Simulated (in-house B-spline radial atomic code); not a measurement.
# At²⁺: excited configurations, part 2 of 2

How much energy does it take to promote electrons of At²⁺ to other shells? Each configuration is solved by itself and compared with the reference.

Calculated with an in-house B-spline radial atomic code; scalar-relativistic (X2C) TPSSh, spin-polarised. How much energy does it take to promote electrons of At²⁺ to other shells? Each configuration is solved by itself and compared with the reference. The steps go on from the part before.

## (5) Run with [Kr] 4d10 4f14 5s2 5p5 5d10 6s2 6p3 7d1

The run's settings:

```ini
Z = 85
electrons = 83.0
configuration = [Kr] 4d10 4f14 5s2 5p5 5d10 6s2 6p3 7d1
hamiltonian = x2c
method = tpssh
spin_polarised = True
nucleus = fermi
rms_radius = 5.539118752509976
mass_number = 210
atomic_mass = 209.987147423
speed_of_light = 137.035999084
exact_exchange = averaged over the configuration
```

From the record:

```text
{
  "status": "converged",
  "scf [iteration, energy, orbital gradient]": [
    [1, -22866.8121013, 0.148],
    [2, -22866.8188871, 0.00225],
    [3, -22866.818936, 0.000712],
    [4, -22866.8189402, 0.000322],
    [5, -22866.8189428, 3.72e-05],
    [6, -22866.818943, 1.45e-05],
    [7, -22866.818943, 4.86e-06],
    [8, -22866.818943, 5.14e-07]
  ],
  "energy [hartree]": {"total": -22866.818943, "kinetic": 26994.1602226, "nuclear": -58100.6268428, "coulomb": 8658.42799581, "exact_exchange": -41.2512451449, "xc": -377.529073494},
  "orbitals [hartree, bohr; first row names the columns]": [
    ["name", "occ", "eps", "<r>"],
    ["1s up", 1.0, -3515.2688, 0.014394],
    ["1s down", 1.0, -3515.2567, 0.014394],
    ["2s up", 1.0, -638.79829, 0.063355],
    ["2s down", 1.0, -638.7932, 0.063354],
    ["2p up", 3.0, -546.7375, 0.058092],
    ["2p down", 3.0, -546.72792, 0.058092],
    ["3s up", 1.0, -157.24601, 0.16521],
    ["3s down", 1.0, -157.23877, 0.16521],
    ["3p up", 3.0, -130.91481, 0.1674],
    ["3p down", 3.0, -130.90573, 0.1674],
    ["3d up", 5.0, -103.78941, 0.15278],
    ["3d down", 5.0, -103.78152, 0.15278],
    ["4s up", 1.0, -38.253153, 0.36316],
    ["4s down", 1.0, -38.239814, 0.36319],
    ["4p up", 3.0, -29.552635, 0.38693],
    ["4p down", 3.0, -29.538883, 0.38695],
    ["4d up", 5.0, -19.432393, 0.40628],
    ["4d down", 5.0, -19.418705, 0.40611],
    ["4f up", 7.0, -8.5605667, 0.41751],
    ["4f down", 7.0, -8.5440193, 0.41703],
    ["5s up", 1.0, -8.2191843, 0.78758],
    ["5s down", 1.0, -8.1403967, 0.78797],
    ["5p up", 3.0, -5.6642461, 0.8858],
    ["5p down", 2.0, -5.6010752, 0.88673],
    ["5d up", 5.0, -2.6858729, 1.0929],
    ["5d down", 5.0, -2.6256707, 1.0889],
    ["6s up", 1.0, -1.7465822, 1.8216],
    ["6s down", 1.0, -1.627206, 1.8081],
    ["6p up", 3.0, -1.1626977, 2.1777],
    ["7d up", 1.0, -0.25968865, 6.8827]
  ],
  "sum_r [bohr^k]": {"-1": 714.1559, "1": 50.2796, "2": 101.7408},
  "energy_minus_base [hartree]": 5.09041301
}
```

It took 0.34 s on 1 thread, shared host.

## (6) Configuration [Xe] 4f14 5d9 6s2 6p3 7f1

Changes to the settings of step 5:

```diff
@@ -2,3 +2,3 @@
 electrons = 83.0
-configuration = [Kr] 4d10 4f14 5s2 5p5 5d10 6s2 6p3 7d1
+configuration = [Xe] 4f14 5d9 6s2 6p3 7f1
 hamiltonian = x2c
```

From the record:

```text
{
  "status": "converged",
  "scf [iteration, energy, orbital gradient]": [
    [1, -22869.6427044, 0.148],
    [2, -22869.6496107, 0.00217],
    [3, -22869.6496389, 0.00072],
    [4, -22869.6496417, 0.000317],
    [5, -22869.6496456, 4.18e-05],
    [6, -22869.6496464, 1.63e-05],
    [7, -22869.6496466, 7.17e-06],
    [8, -22869.6496466, 2.97e-06],
    [9, -22869.6496466, 5.45e-07]
  ],
  "energy [hartree]": {"total": -22869.6496466, "kinetic": 26998.0546879, "nuclear": -58109.9300293, "coulomb": 8661.20479027, "exact_exchange": -41.3098034847, "xc": -377.669291954},
  "orbitals [hartree, bohr; first row names the columns]": [
    ["name", "occ", "eps", "<r>"],
    ["1s up", 1.0, -3515.1648, 0.014394],
    ["1s down", 1.0, -3515.1612, 0.014394],
    ["2s up", 1.0, -638.74009, 0.063355],
    ["2s down", 1.0, -638.73366, 0.063355],
    ["2p up", 3.0, -546.67518, 0.058093],
    ["2p down", 3.0, -546.6679, 0.058093],
    ["3s up", 1.0, -157.19297, 0.16521],
    ["3s down", 1.0, -157.18906, 0.16521],
    ["3p up", 3.0, -130.86122, 0.1674],
    ["3p down", 3.0, -130.85627, 0.1674],
    ["3d up", 5.0, -103.73844, 0.15278],
    ["3d down", 5.0, -103.73172, 0.15278],
    ["4s up", 1.0, -38.202572, 0.36318],
    ["4s down", 1.0, -38.193689, 0.36321],
    ["4p up", 3.0, -29.502408, 0.38696],
    ["4p down", 3.0, -29.493921, 0.38697],
    ["4d up", 5.0, -19.383432, 0.40635],
    ["4d down", 5.0, -19.373612, 0.40634],
    ["5s up", 1.0, -8.1992649, 0.78947],
    ["5s down", 1.0, -8.154637, 0.789],
    ["5p up", 3.0, -5.6573159, 0.88907],
    ["5p down", 3.0, -5.6059313, 0.88815],
    ["4f up", 7.0, -8.5129685, 0.4178],
    ["4f down", 7.0, -8.5017135, 0.41749],
    ["5d up", 5.0, -2.7009616, 1.1007],
    ["5d down", 4.0, -2.645289, 1.093],
    ["6s up", 1.0, -1.7950994, 1.8262],
    ["6s down", 1.0, -1.6677084, 1.8171],
    ["6p up", 3.0, -1.2127487, 2.1817],
    ["7f up", 1.0, -0.14520081, 11.703]
  ],
  "sum_r [bohr^k]": {"-1": 714.2645, "1": 55.00207, "2": 204.6647},
  "energy_minus_base [hartree]": 2.2597094
}
```

It took 0.36 s on 1 thread, shared host.

## (7) Run with [Xe] 4f13 5d10 6s2 6p3 6d1

Changes to the settings of step 6:

```diff
@@ -2,3 +2,3 @@
 electrons = 83.0
-configuration = [Xe] 4f14 5d9 6s2 6p3 7f1
+configuration = [Xe] 4f13 5d10 6s2 6p3 6d1
 hamiltonian = x2c
```

From the record:

```text
{
  "status": "converged",
  "scf [iteration, energy, orbital gradient]": [
    [1, -22864.0426474, 0.148],
    [2, -22864.0496152, 0.00213],
    [3, -22864.0496545, 0.000667],
    [4, -22864.0496556, 0.000295],
    [5, -22864.0496559, 3.28e-05],
    [6, -22864.0496559, 3.73e-06],
    [7, -22864.0496559, 4.81e-07]
  ],
  "energy [hartree]": {"total": -22864.0496559, "kinetic": 26993.9538419, "nuclear": -58077.6175154, "coulomb": 8637.72866965, "exact_exchange": -41.1480475076, "xc": -376.966604573},
  "orbitals [hartree, bohr; first row names the columns]": [
    ["name", "occ", "eps", "<r>"],
    ["1s up", 1.0, -3515.5562, 0.014394],
    ["1s down", 1.0, -3515.5527, 0.014394],
    ["2s up", 1.0, -639.18706, 0.063359],
    ["2s down", 1.0, -639.18458, 0.063359],
    ["2p up", 3.0, -547.1151, 0.058097],
    ["2p down", 3.0, -547.11127, 0.058097],
    ["3s up", 1.0, -157.75383, 0.16522],
    ["3s down", 1.0, -157.71785, 0.1652],
    ["3p up", 3.0, -131.42108, 0.16741],
    ["3p down", 3.0, -131.38109, 0.16738],
    ["3d up", 5.0, -104.28853, 0.1528],
    ["3d down", 5.0, -104.25366, 0.15277],
    ["4s up", 1.0, -38.637076, 0.36227],
    ["4s down", 1.0, -38.5708, 0.36234],
    ["4p up", 3.0, -29.904701, 0.38559],
    ["4p down", 3.0, -29.839773, 0.38568],
    ["4d up", 5.0, -19.760764, 0.40397],
    ["4d down", 5.0, -19.693054, 0.40413],
    ["5s up", 1.0, -8.189945, 0.78129],
    ["5s down", 1.0, -8.1591765, 0.78243],
    ["5p up", 3.0, -5.5971648, 0.87787],
    ["5p down", 3.0, -5.5728796, 0.8786],
    ["4f up", 7.0, -8.8955222, 0.41187],
    ["4f down", 6.0, -8.8306512, 0.4123],
    ["5d up", 5.0, -2.578031, 1.0811],
    ["5d down", 5.0, -2.5510973, 1.0737],
    ["6s up", 1.0, -1.6174685, 1.8315],
    ["6s down", 1.0, -1.4976433, 1.8091],
    ["6p up", 3.0, -1.046551, 2.2134],
    ["6d up", 1.0, -0.46820546, 3.2677]
  ],
  "sum_r [bohr^k]": {"-1": 713.8862, "1": 46.95846, "2": 62.14263},
  "energy_minus_base [hartree]": 7.85970011
}
```

Run time: 0.31 s. Hardware: 1 thread, shared host.

## (8) Run with [Kr] 4d9 4f14 5s2 5p6 5d10 6s2 6p3 6d1

Changes to the settings of step 7:

```diff
@@ -2,3 +2,3 @@
 electrons = 83.0
-configuration = [Xe] 4f13 5d10 6s2 6p3 6d1
+configuration = [Kr] 4d9 4f14 5s2 5p6 5d10 6s2 6p3 6d1
 hamiltonian = x2c
```

From the record:

```text
{
  "status": "converged",
  "scf [iteration, energy, orbital gradient]": [
    [1, -22853.168953, 0.148],
    [2, -22853.1757902, 0.0024],
    [3, -22853.1758336, 0.000724],
    [4, -22853.1758347, 0.000322],
    [5, -22853.175835, 4.09e-05],
    [6, -22853.175835, 3.98e-06],
    [7, -22853.175835, 4.82e-07]
  ],
  "energy [hartree]": {"total": -22853.175835, "kinetic": 26982.0953134, "nuclear": -58051.5692906, "coulomb": 8634.04148946, "exact_exchange": -41.0465799966, "xc": -376.696767279},
  "orbitals [hartree, bohr; first row names the columns]": [
    ["name", "occ", "eps", "<r>"],
    ["1s up", 1.0, -3515.8684, 0.014394],
    ["1s down", 1.0, -3515.8647, 0.014394],
    ["2s up", 1.0, -639.45285, 0.063353],
    ["2s down", 1.0, -639.41554, 0.063351],
    ["2p up", 3.0, -547.391, 0.05809],
    ["2p down", 3.0, -547.35622, 0.058088],
    ["3s up", 1.0, -157.76795, 0.16517],
    ["3s down", 1.0, -157.75194, 0.16517],
    ["3p up", 3.0, -131.4367, 0.16736],
    ["3p down", 3.0, -131.41698, 0.16735],
    ["3d up", 5.0, -104.33769, 0.15271],
    ["3d down", 5.0, -104.30174, 0.15273],
    ["4s up", 1.0, -38.65149, 0.36231],
    ["4s down", 1.0, -38.561829, 0.36234],
    ["4p up", 3.0, -29.922532, 0.3856],
    ["4p down", 3.0, -29.830033, 0.3857],
    ["4d up", 5.0, -19.780576, 0.40395],
    ["4d down", 4.0, -19.704164, 0.40437],
    ["4f up", 7.0, -8.889977, 0.4122],
    ["4f down", 7.0, -8.821483, 0.4125],
    ["5s up", 1.0, -8.1932336, 0.78105],
    ["5s down", 1.0, -8.1652555, 0.78212],
    ["5p up", 3.0, -5.5991907, 0.87759],
    ["5p down", 3.0, -5.5769405, 0.87818],
    ["5d up", 5.0, -2.5788182, 1.0808],
    ["5d down", 5.0, -2.5525284, 1.073],
    ["6s up", 1.0, -1.617636, 1.8313],
    ["6s down", 1.0, -1.4980765, 1.8087],
    ["6p up", 3.0, -1.0466797, 2.2131],
    ["6d up", 1.0, -0.46825193, 3.2672]
  ],
  "sum_r [bohr^k]": {"-1": 713.581, "1": 46.95986, "2": 62.13222},
  "energy_minus_base [hartree]": 18.733521
}
```

Run time: 0.31 s. Hardware: 1 thread, shared host.

## (9) All configurations in order

This closing draws on all 2 parts.

| net move | configuration | 2|M_S|+1 | energy above the reference (eV) | largest <r> (bohr) |
| --- | --- | --- | --- | --- |
| 5d → 7f | [Xe] 4f14 5d9 6s2 6p3 7f1 | 6 | 61.490 | 11.7 |
| 5p → 7d | [Kr] 4d10 4f14 5s2 5p5 5d10 6s2 6p3 7d1 | 6 | 138.52 | 6.88 |
| 4f → 7s | [Xe] 4f13 5d10 6s2 6p3 7s1 | 6 | 213.75 | 4.07 |
| 4f → 6d | [Xe] 4f13 5d10 6s2 6p3 6d1 | 6 | 213.87 | 3.27 |
| 4f → 7d | [Xe] 4f13 5d10 6s2 6p3 7d1 | 6 | 221.25 | 6.86 |
| 4d → 6d | [Kr] 4d9 4f14 5s2 5p6 5d10 6s2 6p3 6d1 | 6 | 509.77 | 3.27 |

What this shows: At the bottom stands 5d → 7f (61.490 eV), at the top 4d → 6d (509.77 eV). 6 of them lie more than 60 % above minus the reference's highest level (24.682 eV), in the range where a state can decay by emitting an electron. The reference has 2|M_S|+1 = 4; 6 of the configurations differ from it in spin. These are spherical averages at the typed spins, not spectroscopic levels.
